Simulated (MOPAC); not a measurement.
**BGeH3ClF (SMILES F[B](Cl)[GeH3]): AM1**

Aim: the adiabatic ionisation energy of BGeH3ClF at AM1, from 2 runs. 

The calculation is run with MOPAC 23.2.5.

5 further runs of the same task are left out: 5 set aside as unsound or not needed.

## Step 1: Starting point

BGeH3ClF has 7 atoms, charge 0, and is taken as a singlet. SMILES: `F[B](Cl)[GeH3]`. All atoms were displaced at random from a relaxed shape. The run starts from this shape.

Bond lengths: F1–B2 1.309 Å, B2–Cl3 1.755 Å, B2–Ge4 2.077 Å, Ge4–H5 1.536 Å, Ge4–H6 1.535 Å, Ge4–H7 1.544 Å. Angles: F1–B2–Cl3 117.2°, F1–B2–Ge4 121.9°, Cl3–B2–Ge4 120.8°, B2–Ge4–H5 111.9°, B2–Ge4–H6 108.6°, B2–Ge4–H7 108.8°, H5–Ge4–H6 109.8°, H5–Ge4–H7 109.4°, H6–Ge4–H7 108.2°.

## Step 2: A geometry optimisation at AM1

The input, mol.mop:

```
am1 gradients cycles=300 disp gnorm=0.01 bonds threads=1 aux(precision=6)
BClFGeH3 charge 0

F 1.460017 1 -1.646805 1 0.345834 1
B 0.290333 1 -1.066832 1 0.441652 1
Cl -0.989733 1 -1.967738 1 1.234439 1
Ge -0.077184 1 0.807366 1 -0.374757 1
H 1.179571 1 1.405322 1 -1.025450 1
H -0.580049 1 1.736723 1 0.738329 1
H -1.191528 1 0.677569 1 -1.434925 1
```

On the command line:

```console
$ mopac mol.mop
```

mol.out:

```text
MOPAC v23.2.5
AM1 CALCULATION RESULTS
[...]
 *  GNORM      - EXIT WHEN GRADIENT NORM DROPS BELOW 0.010
[...]
           Empirical Formula: H3 F B Cl Ge  =     7 atoms
      MOLECULAR POINT GROUP   :   Cs
[...]
 CYCLE:     1 TIME:   0.004 TIME LEFT:  2.00D  GRAD.:    38.934 HEAT: -90.26928
[...]
 CYCLE:    46 TIME:   0.000 TIME LEFT:  2.00D  GRAD.:     0.038 HEAT: -92.10880
[...]
     SCF FIELD WAS ACHIEVED
[...]
                              SUM =        -92.10880 KCAL/MOL = FINAL HEAT OF FORMATION
          TOTAL ENERGY            =      -1053.71820 EV
          ELECTRONIC ENERGY       =      -2262.58251 EV
          CORE-CORE REPULSION     =       1208.86431 EV
          COSMO AREA              =        124.34 SQUARE ANGSTROMS
          COSMO VOLUME            =        114.13 CUBIC ANGSTROMS
          GRADIENT NORM           =          0.03846          =       0.01454 PER ATOM
          IONIZATION POTENTIAL    =         10.607447 EV
          HOMO LUMO ENERGIES (EV) =        -10.607 -0.907
          NO. OF FILLED LEVELS    =         12
          MOLECULAR WEIGHT        =        140.8751         POINT GROUP:  Cs
[...]
                             CARTESIAN COORDINATES
   1    F        1.499771726    -1.627680230     0.349233940
   2    B        0.339839550    -1.043811746     0.398323632
   3   Cl       -1.015338783    -1.875140501     1.188026490
   4   Ge       -0.095976249     0.757598292    -0.347068991
   5    H        1.168537995     1.334296097    -1.026020485
   6    H       -0.544437636     1.640182068     0.842661897
   7    H       -1.239491582     0.559885408    -1.371259232
           Empirical Formula: H3 F B Cl Ge  =     7 atoms
      MOLECULAR POINT GROUP   :   Cs
[...]
              NET ATOMIC CHARGES AND DIPOLE CONTRIBUTIONS
  ATOM NO.   TYPE          CHARGE      No. of ELECS.   s-Pop       p-Pop
    1          F          -0.116285        7.1163     1.87323     5.24305
    2          B           0.207392        2.7926     1.25850     1.53411
    3         Cl          -0.218457        7.2185     1.98310     5.23536
    4         Ge           0.115704        3.8843     0.92748     2.95681
    5          H          -0.002651        1.0027     1.00265
    6          H           0.006958        0.9930     0.99304
    7          H           0.007339        0.9927     0.99266
 DIPOLE           X         Y         Z       TOTAL
 POINT-CHG.     0.436     2.316    -1.245     2.665
 HYBRID         0.287    -0.702     0.259     0.801
 SUM            0.723     1.614    -0.986     2.025
[...]
 * JOB ENDED NORMALLY *
[...]
```

It took 0.12 s on 1 thread of Intel Xeon Platinum 8375C at 2.90GHz (Ice Lake), shared host.

The path in brief:

```tsv
step	energy from the first frame kept (eV)	largest force (eV/Å)
0	0.0000	1.0866
2	-0.0340	1.2459
4	-0.0577	0.3257
6	-0.0738	0.1285
8	-0.0774	0.0869
10	-0.0785	0.0734
12	-0.0792	0.0310
14	-0.0793	0.0202
16	-0.0795	0.0266
18	-0.0797	0.0142
20	-0.0797	0.0077
22	-0.0798	0.0036
24	-0.0798	0.0023
26	-0.0798	0.0015
28	-0.0798	0.0013
30	-0.0798	0.0012
32	-0.0798	0.0014
34	-0.0798	0.0016
36	-0.0798	0.0015
38	-0.0798	0.0022
40	-0.0798	0.0023
42	-0.0798	0.0021
44	-0.0798	0.0012
45	-0.0798	0.0013
```

After the run. Bond lengths: F1–B2 1.300 Å, B2–Cl3 1.775 Å, B2–Ge4 1.998 Å, Ge4–H5 1.547 Å, Ge4–H6 1.548 Å, Ge4–H7 1.548 Å. Angles: F1–B2–Cl3 119.2°, F1–B2–Ge4 125.9°, Cl3–B2–Ge4 114.9°, B2–Ge4–H5 108.8°, B2–Ge4–H6 106.9°, B2–Ge4–H7 107.0°, H5–Ge4–H6 111.2°, H5–Ge4–H7 111.2°, H6–Ge4–H7 111.6°.

## Step 3: The doublet cation: a structure relaxation at AM1

The input, bclfgeh3.mop:

```
DOUBLET DISP UHF GNORM=0.05 CHARGE=1 CYCLES=300 AM1 AUX(PRECISION=6) THREADS=1
BClFGeH3

F      1.499772 +1    -1.627680 +1     0.349234 +1
B      0.339840 +1    -1.043812 +1     0.398324 +1
Cl    -1.015339 +1    -1.875141 +1     1.188026 +1
Ge    -0.095976 +1     0.757598 +1    -0.347069 +1
H      1.168538 +1     1.334296 +1    -1.026020 +1
H     -0.544438 +1     1.640182 +1     0.842662 +1
H     -1.239492 +1     0.559885 +1    -1.371259 +1
```

On the command line:

```console
$ mopac bclfgeh3.mop
```

bclfgeh3.out:

```text
MOPAC v23.2.5
AM1 CALCULATION RESULTS
[...]
 *  GNORM      - EXIT WHEN GRADIENT NORM DROPS BELOW 0.050
[...]
           Empirical Formula: H3 F B Cl Ge  =     7 atoms
      MOLECULAR POINT GROUP   :   Cs
[...]
 CYCLE:     1 TIME:   0.008 TIME LEFT:  2.00D  GRAD.:   118.982 HEAT:  145.0982
[...]
 CYCLE:    65 TIME:   0.000 TIME LEFT:  2.00D  GRAD.:     0.049 HEAT:  110.4613
[...]
     SCF FIELD WAS ACHIEVED
[...]
                              SUM =        110.46128 KCAL/MOL = FINAL HEAT OF FORMATION
          TOTAL ENERGY            =      -1044.93393 EV
          ELECTRONIC ENERGY       =      -2195.57248 EV
          CORE-CORE REPULSION     =       1150.63856 EV
          COSMO AREA              =        127.37 SQUARE ANGSTROMS
          COSMO VOLUME            =        117.00 CUBIC ANGSTROMS
          GRADIENT NORM           =          0.04908          =       0.01855 PER ATOM
          IONIZATION POTENTIAL    =         15.474195 EV
          ALPHA SOMO LUMO (EV)    =        -15.474 -6.858
          BETA  SOMO LUMO (EV)    =        -16.571 -6.991
          NO. OF ALPHA ELECTRONS  =         12
          NO. OF BETA  ELECTRONS  =         11
          MOLECULAR WEIGHT        =        140.8751         POINT GROUP:  Cs
[...]
                             CARTESIAN COORDINATES
   1    F        2.003727943    -2.530454074     0.651497292
   2    B        1.077682262    -1.691012948     0.503817583
   3   Cl       -0.650318569    -1.123044193     0.707737802
   4   Ge       -0.708874322     0.918231538    -0.248040030
   5    H        0.710447186     1.121411317    -0.832191204
   6    H       -1.061515658     1.856025624     0.939883990
   7    H       -1.832203295     0.772156136    -1.311990503
           Empirical Formula: H3 F B Cl Ge  =     7 atoms
      MOLECULAR POINT GROUP   :   Cs
[...]
              NET ATOMIC CHARGES AND DIPOLE CONTRIBUTIONS
  ATOM NO.   TYPE          CHARGE      No. of ELECS.   s-Pop       p-Pop
    1          F           0.009173        6.9908     1.86157     5.12926
    2          B           0.392562        2.6074     1.48571     1.12172
    3         Cl           0.012537        6.9875     1.97875     5.00871
    4         Ge           0.594436        3.4056     0.98602     2.41955
    5          H          -0.025063        1.0251     1.02506
    6          H           0.007463        0.9925     0.99254
    7          H           0.008891        0.9911     0.99111
 DIPOLE           X         Y         Z       TOTAL
 POINT-CHG.     0.776     0.437    -0.417     0.983
 HYBRID         0.556    -1.068     0.352     1.254
 SUM            1.332    -0.631    -0.065     1.475
[...]
                    (S**2)  =    0.756633
[...]
 * JOB ENDED NORMALLY *
[...]
```

Wall time 0.2 s (1 thread of Intel Xeon Platinum 8375C at 2.90GHz (Ice Lake), shared host).

The path in brief:

```tsv
step	energy from the first frame kept (eV)	largest force (eV/Å)
0	0.0000	4.3433
3	-0.4995	1.4125
6	-0.5453	0.4168
9	-0.6303	0.5840
12	-0.7879	2.1263
15	-1.1954	1.3180
18	-1.3880	0.3782
21	-1.3973	0.1027
24	-1.4072	0.4061
27	-1.4270	0.3844
30	-1.4786	0.7068
33	-1.4908	0.1576
36	-1.4991	0.3488
39	-1.5012	0.0708
42	-1.5018	0.0285
45	-1.5020	0.0068
48	-1.5020	0.0129
51	-1.5020	0.0297
54	-1.5020	0.0051
57	-1.5019	0.0528
60	-1.5020	0.0046
63	-1.5020	0.0016
64	-1.5020	0.0012
```

After the run. Bond lengths: F1–B2 1.259 Å, B2–Cl3 1.830 Å, Cl3–Ge4 2.255 Å, Ge4–H5 1.548 Å, Ge4–H6 1.554 Å, Ge4–H7 1.554 Å. Angles: F1–B2–Cl3 152.7°, B2–Cl3–Ge4 105.0°, Cl3–Ge4–H5 104.8°, Cl3–Ge4–H6 103.2°, Cl3–Ge4–H7 102.9°, H5–Ge4–H6 114.7°, H5–Ge4–H7 114.6°, H6–Ge4–H7 114.6°.

## Step 4: Results

At AM1:

```
                                                               quantity           value
                                    run 1, AM1: total energy at the end    -38.72343 Eh
                                              run 1, AM1: dipole moment          2.03 D
                                                run 1, AM1: HOMO energy       -10.61 eV
                                                run 1, AM1: LUMO energy        -0.91 eV
                                              run 1, AM1: HOMO–LUMO gap         9.70 eV
                                          run 1, AM1: heat of formation  -92.1 kcal/mol
                                doublet cation: total energy at the end    -38.40061 Eh
                             doublet cation: HOMO energy (over α and β)       -15.47 eV
                             doublet cation: LUMO energy (over α and β)        -6.99 eV
                                      doublet cation: heat of formation  110.5 kcal/mol
                                                   doublet cation: ⟨S²⟩           0.757
adiabatic ionisation energy (to the doublet cation, no zero-point term)        8.784 eV
```

**Reading.** The adiabatic ionisation energy (to the doublet cation, no zero-point term) is 8.78 eV (848 kJ/mol). The second species lost a bond as it relaxed, so this leads to another structure. The optimisation (run 1, AM1) took 45 steps and changed the energy by -0.080 eV. The optimisation (doublet cation) took 64 steps and changed the energy by -1.502 eV. Bonds broke or formed on the way.
